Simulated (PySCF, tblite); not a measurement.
# C5H4BF3O: geometry, infrared bands and NMR shifts

What infrared bands and NMR shifts should C5H4BF3O (`FBc1occc1C(F)F`) show?

Computed with tblite 0.8.0 and PySCF 2.14.0, with density-fitted response routines of our own, on a single molecule in the gas phase. Atoms are numbered from 0 throughout.

### 1 The molecule as given

14 atoms, charge 0, multiplicity 1; geometry from: force field or distance geometry start.

Bonds of the start (Å): F0–B1 1.44, B1–C2 1.58, C2–O3 1.33, O3–C4 1.33, C4–C5 1.39, C5–C6 1.38, C6–C7 1.48, C7–F8 1.38, C7–F9 1.37, C6–C2 1.39, B1–H10 1.20, C4–H11 1.09, C5–H12 1.08, C7–H13 1.11.

### 2 Geometry optimisation with GFN2-xTB

Job settings and geometry (Å):

```
{"job": {"kind": "relax", "xc": "GFN2-xTB", "basis": "xTB"}, "charge": 0, "multiplicity": 1}
F     -1.725700     2.500500    -0.282000
B     -0.987000     1.839800     0.761400
C      0.161100     0.860200     0.292100
O      1.441100     1.185900     0.177100
C      2.118800     0.126500    -0.242800
C      1.250100    -0.933700    -0.450600
C     -0.003300    -0.464500    -0.108600
C     -1.266800    -1.242200    -0.146600
F     -1.510600    -1.556500    -1.469800
F     -1.273200    -2.332200     0.682700
H     -0.779100     2.419500     1.789300
H      3.196800     0.102200    -0.424800
H      1.468500    -1.932100    -0.786200
H     -2.091300    -0.573900     0.186600
```

Started as:

```bash
OMP_NUM_THREADS=1 python probes_run.py task.json out
```

One launch serves the whole session: the jobs run in the order shown.

Log:

```text
step      E/eV     max force
  0    -877.49343    3.391
  1    -877.88649    2.032
  2    -878.04305    2.829
  3    -878.14047    1.018
  4    -878.20666    0.466
  5    -878.22554    0.385
  6    -878.24000    0.311
  7    -878.24896    0.263
  8    -878.25436    0.232
  9    -878.25891    0.175
 10    -878.26337    0.174
 11    -878.26825    0.209
 12    -878.27411    0.245
 13    -878.28172    0.266
 14    -878.29233    0.306
 15    -878.30685    0.389
 16    -878.32622    0.429
 17    -878.35102    0.342
 18    -878.37707    0.359
 19    -878.39931    0.367
 20    -878.39898    0.912
 21    -878.42012    0.499
 22    -878.43112    0.286
 23    -878.44443    0.198
 24    -878.46830    0.279
 25    -878.47854    0.328
 26    -878.48718    0.289
 27    -878.49453    0.221
 28    -878.50232    0.227
 29    -878.50923    0.266
 30    -878.51667    0.321
 31    -878.52101    0.460
 32    -878.52846    0.215
 33    -878.53386    0.213
 34    -878.54051    0.234
 35    -878.54439    0.226
 36    -878.54851    0.160
 37    -878.55138    0.131
 38    -878.55367    0.188
 39    -878.55518    0.138
 40    -878.55666    0.089
 41    -878.55748    0.067
 42    -878.55802    0.067
 43    -878.55855    0.051
 44    -878.55885    0.048
 45    -878.55902    0.043
 46    -878.55919    0.035
 47    -878.55942    0.041
 48    -878.55966    0.043
 49    -878.55986    0.033
 50    -878.56001    0.025
 51    -878.56014    0.028
 52    -878.56026    0.027
 53    -878.56034    0.021
 54    -878.56040    0.017
 55    -878.56045    0.019
 56    -878.56051    0.015
 57    -878.56055    0.014
 58    -878.56057    0.011
 59    -878.56057    0.007
```

Along the way: (not every step is listed)

| step | energy from step 0 (eV) | largest force (eV/Å) |
| --- | --- | --- |
| 0 | 0.0000 | 3.3909 |
| 1 | -0.3931 | 2.0322 |
| 2 | -0.5496 | 2.8288 |
| 3 | -0.6470 | 1.0182 |
| 4 | -0.7132 | 0.4661 |
| 5 | -0.7321 | 0.3846 |
| 6 | -0.7466 | 0.3110 |
| 7 | -0.7555 | 0.2630 |
| 8 | -0.7609 | 0.2322 |
| 12 | -0.7807 | 0.2451 |
| 16 | -0.8328 | 0.4286 |
| 20 | -0.9056 | 0.9117 |
| 24 | -0.9749 | 0.2793 |
| 28 | -1.0089 | 0.2271 |
| 32 | -1.0350 | 0.2148 |
| 36 | -1.0551 | 0.1600 |
| 40 | -1.0632 | 0.0892 |
| 44 | -1.0654 | 0.0484 |
| 48 | -1.0662 | 0.0425 |
| 52 | -1.0668 | 0.0269 |
| 54 | -1.0670 | 0.0172 |
| 55 | -1.0670 | 0.0190 |
| 56 | -1.0671 | 0.0151 |
| 57 | -1.0671 | 0.0137 |
| 58 | -1.0671 | 0.0110 |
| 59 | -1.0671 | 0.0073 |

Close pairs (by a distance rule), those that changed most:

| bond | before (Å) | after (Å) | change (Å) |
| --- | --- | --- | --- |
| F0–B1 | 1.439 | 1.319 | -0.120 |
| B1–C2 | 1.581 | 1.537 | -0.044 |
| C2–O3 | 1.326 | 1.357 | +0.031 |
| C5–C6 | 1.381 | 1.410 | +0.029 |
| B1–H10 | 1.198 | 1.170 | -0.028 |
| C7–F8 | 1.382 | 1.359 | -0.022 |
| C4–H11 | 1.094 | 1.073 | -0.021 |
| C4–C5 | 1.386 | 1.366 | -0.020 |

The end geometry stands in the next job.

### 3 Harmonic vibrations with GFN2-xTB

Job settings and geometry (Å):

```
{"job": {"kind": "ir", "xc": "GFN2-xTB", "basis": "xTB"}, "charge": 0, "multiplicity": 1}
F     -2.106860     1.703717     0.743343
B     -0.814402     1.968979     0.757148
C      0.167215     0.879059     0.298832
O      1.499611     1.134539     0.283472
C      2.133872     0.052843    -0.157686
C      1.252684    -0.950542    -0.446384
C     -0.021420    -0.422162    -0.153522
C     -1.314190    -1.152247    -0.299678
F     -1.440576    -1.659501    -1.554500
F     -1.356161    -2.225589     0.535617
H     -0.478657     3.031390     1.115014
H      3.203239     0.098117    -0.229951
H      1.469823    -1.929752    -0.819478
H     -2.194856    -0.529325    -0.094393
```

Log:

```text
mode    cm-1     km/mol
  1      17.1      3.11
  2      91.3      0.27
  3     123.2      1.02
  4     150.7      1.07
  5     195.2      3.23
  6     211.0      8.84
  7     325.2     12.66
  8     416.2      0.15
  9     430.8      1.47
 10     544.3      5.42
 11     608.6     16.49
 12     661.1     46.86
 13     682.0     10.33
 14     746.1     74.69
 15     789.4     42.27
 16     801.6      8.28
 17     842.0      7.06
 18     885.2      6.15
 19     999.2    198.57
 20    1005.8     58.16
 21    1015.9      6.72
 22    1071.2     98.33
 23    1082.1     12.56
 24    1135.4     84.47
 25    1205.0     65.33
 26    1240.6     24.19
 27    1248.9      9.27
 28    1277.0     38.73
 29    1301.3    329.19
 30    1393.9    153.77
 31    1459.1     55.76
 32    1549.8     40.25
 33    2654.1     98.90
 34    2935.2     10.21
 35    3165.3      0.34
 36    3198.0      0.84
```

Which atoms move in the most intense modes:

| cm⁻¹ | km/mol | atoms |
| --- | --- | --- |
| 746 | 74.7 | H10 43 %, B1 30 %, C2 19 % |
| 999 | 198.6 | C7 62 %, F9 22 % |
| 1071 | 98.3 | H12 45 %, C7 18 % |
| 1135 | 84.5 | H11 18 %, C6 12 %, B1 11 % |
| 1205 | 65.3 | C2 33 %, O3 30 %, B1 13 %, H11 11 % |
| 1301 | 329.2 | B1 49 %, C2 19 %, F0 11 % |
| 1394 | 153.8 | C5 32 %, C6 27 %, C2 20 %, C4 11 % |
| 2654 | 98.9 | H10 92 % |

### 4 Nuclear shieldings: PBE0/pcSseg-1

Same as in step 3 but for these lines:

```diff
@@ -1,2 +1,2 @@
-{"job": {"kind": "ir", "xc": "GFN2-xTB", "basis": "xTB"}, "charge": 0, "multiplicity": 1}
+{"job": {"kind": "nmr", "xc": "PBE0", "basis": "pcSseg-1"}, "charge": 0, "multiplicity": 1}
 F     -2.106860     1.703717     0.743343
```

Method: GIAO PBE0/pcSseg-1 NMR shielding, non-relativistic, gas phase.

Log:

```text
coarse grid: 13344 points
cycle   1  E = -591.6986233577  dE =  1.809e+00  |g| = 8.398e-01  |ddm| = 3.599e+00
cycle   2  E = -591.5793426835  dE =  1.193e-01  |g| = 1.240e+00  |ddm| = 1.283e+00
cycle   3  E = -591.8148405818  dE = -2.355e-01  |g| = 8.949e-02  |ddm| = 7.907e-01
cycle   4  E = -591.8155066736  dE = -6.661e-04  |g| = 6.966e-02  |ddm| = 1.178e-01
cycle   5  E = -591.8165632298  dE = -1.057e-03  |g| = 1.428e-02  |ddm| = 6.573e-02
cycle   6  E = -591.8165992422  dE = -3.601e-05  |g| = 6.042e-03  |ddm| = 1.730e-02
cycle   7  E = -591.8166060219  dE = -6.780e-06  |g| = 1.119e-03  |ddm| = 4.758e-03
final grid: 134760 points
cycle   8  E = -591.9013879079  dE = -5.400e-05  |g| = 1.105e-02  |ddm| = 3.560e-02
cycle   9  E = -591.9013461698  dE =  4.174e-05  |g| = 1.873e-02  |ddm| = 2.000e-02
cycle  10  E = -591.9014098260  dE = -6.366e-05  |g| = 2.070e-03  |ddm| = 1.349e-02
cycle  11  E = -591.9014108180  dE = -9.921e-07  |g| = 4.825e-04  |ddm| = 2.181e-03
cycle  12  E = -591.9014108626  dE = -4.457e-08  |g| = 1.557e-04  |ddm| = 5.156e-04
cycle  13  E = -591.9014108673  dE = -4.703e-09  |g| = 5.194e-05  |ddm| = 1.673e-04
cycle  14  E = -591.9014108680  dE = -6.617e-10  |g| = 1.563e-05  |ddm| = 6.064e-05
converged SCF energy = -591.9014108680

GIAO shielding tensors (ppm)
atom      isotropic    diamagn.    paramagn.     s11        s22        s33       span
  0 F      229.404     469.720    -240.316     43.158    136.129    508.925    465.767
  1 B       59.510     192.460    -132.950     24.045     65.091     89.394     65.349
  2 C       25.316     253.943    -228.627    -50.136     16.634    109.451    159.587
  3 O       14.224     397.931    -383.708   -150.673    -68.496    261.841    412.514
  4 C       29.213     253.272    -224.060    -50.990     31.707    106.921    157.911
  5 C       68.370     250.804    -182.434    -17.638     59.234    163.515    181.153
  6 C       37.802     264.682    -226.880    -37.336     11.057    139.684    177.020
  7 C       71.612     235.976    -164.364     53.617     69.529     91.690     38.073
  8 F      299.261     471.504    -172.243    195.327    335.887    366.568    171.241
  9 F      292.792     471.559    -178.767    187.395    327.536    363.444    176.048
 10 H       26.145      28.413      -2.268     23.578     26.689     28.169      4.590
 11 H       23.766      29.501      -5.735     20.786     24.958     25.555      4.770
 12 H       24.420      31.667      -7.247     21.902     24.119     27.238      5.336
 13 H       23.956      28.423      -4.467     19.831     22.836     29.202      9.371
```

It took 32 s on 1 thread of Arm Neoverse V1, shared host; peak memory 0.89 GiB.

Shifts follow as δ = σ(reference) − σ, with reference shieldings (ppm) from runs at the same level and on the same kind of geometry: 1H TMS 31.72, 13C TMS 186.9, 19F CFCl3 170.9, 17O H2O 336.1, 11B BF3·OEt2 100.1. The references are single molecules in the gas phase, so shifts against H2O, NH3, PH3, H3PO4 or CFCl3 are not on the usual liquid scales and can be off by tens of ppm. Atoms listed in one row are averaged.

| atoms | environment | σ (ppm) | δ (ppm) | δ scaled to CDCl3 |
| --- | --- | --- | --- | --- |
| C2 | substituted aromatic carbon next to the ring oxygen | 25.3 | 161.6 | 155.8 |
| C4 | aromatic CH next to the ring oxygen | 29.2 | 157.7 | 152.0 |
| C6 | substituted aromatic carbon | 37.8 | 149.1 | 143.6 |
| C5 | aromatic CH | 68.4 | 118.6 | 113.8 |
| C7 | sp3 CH bonded to 2 F, on an aromatic ring | 71.6 | 115.3 | 110.6 |
| H11 | hydrogen on an aromatic CH next to the ring oxygen | 23.77 | 7.95 | 7.60 |
| H13 | hydrogen on an sp3 CH bonded to 2 F, on an aromatic ring | 23.96 | 7.76 | 7.42 |
| H12 | hydrogen on an aromatic CH | 24.42 | 7.30 | 6.98 |
| H10 | hydrogen on a boron bonded to C, F | 26.15 | 5.57 | – |
| F0 | fluorine bonded to B | 229.4 | -58.5 | – |
| F8, F9 | fluorine of a CF2 group | 296.0 | -125.1 | – |
| B1 | boron bonded to C, F, H | 59.5 | 40.6 | – |
| O3 | aromatic ring oxygen | 14.2 | 321.9 | – |

The scaled column applies a straight-line fit of computed shieldings to shifts measured in CDCl3, and one for carbons that bear F (root-mean-square error 0.16 ppm for H, 1.9 ppm for C).

Charges from the same density, by scheme (e):

| atoms | Mulliken | IAO | Hirshfeld | ESP fit |
| --- | --- | --- | --- | --- |
| F0 | -0.29 | -0.30 | -0.12 | -0.25 |
| B1 | 0.52 | 0.37 | 0.21 | 0.43 |
| C2 | 0.08 | -0.01 | -0.03 | -0.01 |
| O3 | -0.36 | -0.20 | -0.04 | -0.22 |
| C4 | 0.20 | 0.05 | 0.04 | 0.14 |
| C5 | -0.07 | -0.21 | -0.08 | -0.43 |
| C6 | -0.37 | -0.05 | -0.04 | 0.06 |
| C7 | 0.63 | 0.44 | 0.15 | 0.28 |
| F8, F9 | -0.30 | -0.30 | -0.11 | -0.20 |

Mayer bond orders: F0–B1 1.10, B1–C2 1.04, C2–O3 0.99, O3–C4 1.14, C4–C5 1.53, C5–C6 1.30, C6–C7 1.02, C7–F8 0.95, C7–F9 0.95, C6–C2 1.43.

Ring of atoms C2, O3, C4, C5, C6: NICS(0) -11.8, NICS(1) -10.9, NICS(1)zz -26.8 ppm (means of both faces).

### 5 What came out

```
                                                                 quantity                                  value
                                strongest single infrared mode (GFN2-xTB)                  1301 cm⁻¹, 329 km/mol
                                             zero-point energy (GFN2-xTB)                          53.5 kcal/mol
                                   13C shifts against TMS (PBE0/pcSseg-1)  161.6, 157.7, 149.1, 118.6, 115.3 ppm
                                    1H shifts against TMS (PBE0/pcSseg-1)             7.95, 7.76, 7.30, 5.57 ppm
19F shifts against CFCl3 (PBE0/pcSseg-1, means over atoms taken as alike)                      -58.5, -125.1 ppm
                              11B shifts against BF3·OEt2 (PBE0/pcSseg-1)                               40.6 ppm
                                   17O shifts against H2O (PBE0/pcSseg-1)                              321.9 ppm
```

In words: The optimisation took 59 steps and gained 1.067 eV; among the close pairs (by a distance rule), F0–B1 changed most, from 1.439 to 1.319 Å. All 36 modes are real, so the xTB geometry is a minimum. The strongest single mode, at 1301 cm⁻¹, is carried by B1, C2, F0. Unscaled tight-binding wavenumbers are off by several per cent, some by more. Its intensities can rank the bands wrongly. At PBE0/pcSseg-1: The widest tensor belongs to F0: span 466 ppm, with a paramagnetic part of -240 ppm. NICS(1)zz of -27 ppm above the planar ring from C2 marks a diatropic (aromatic) ring current.
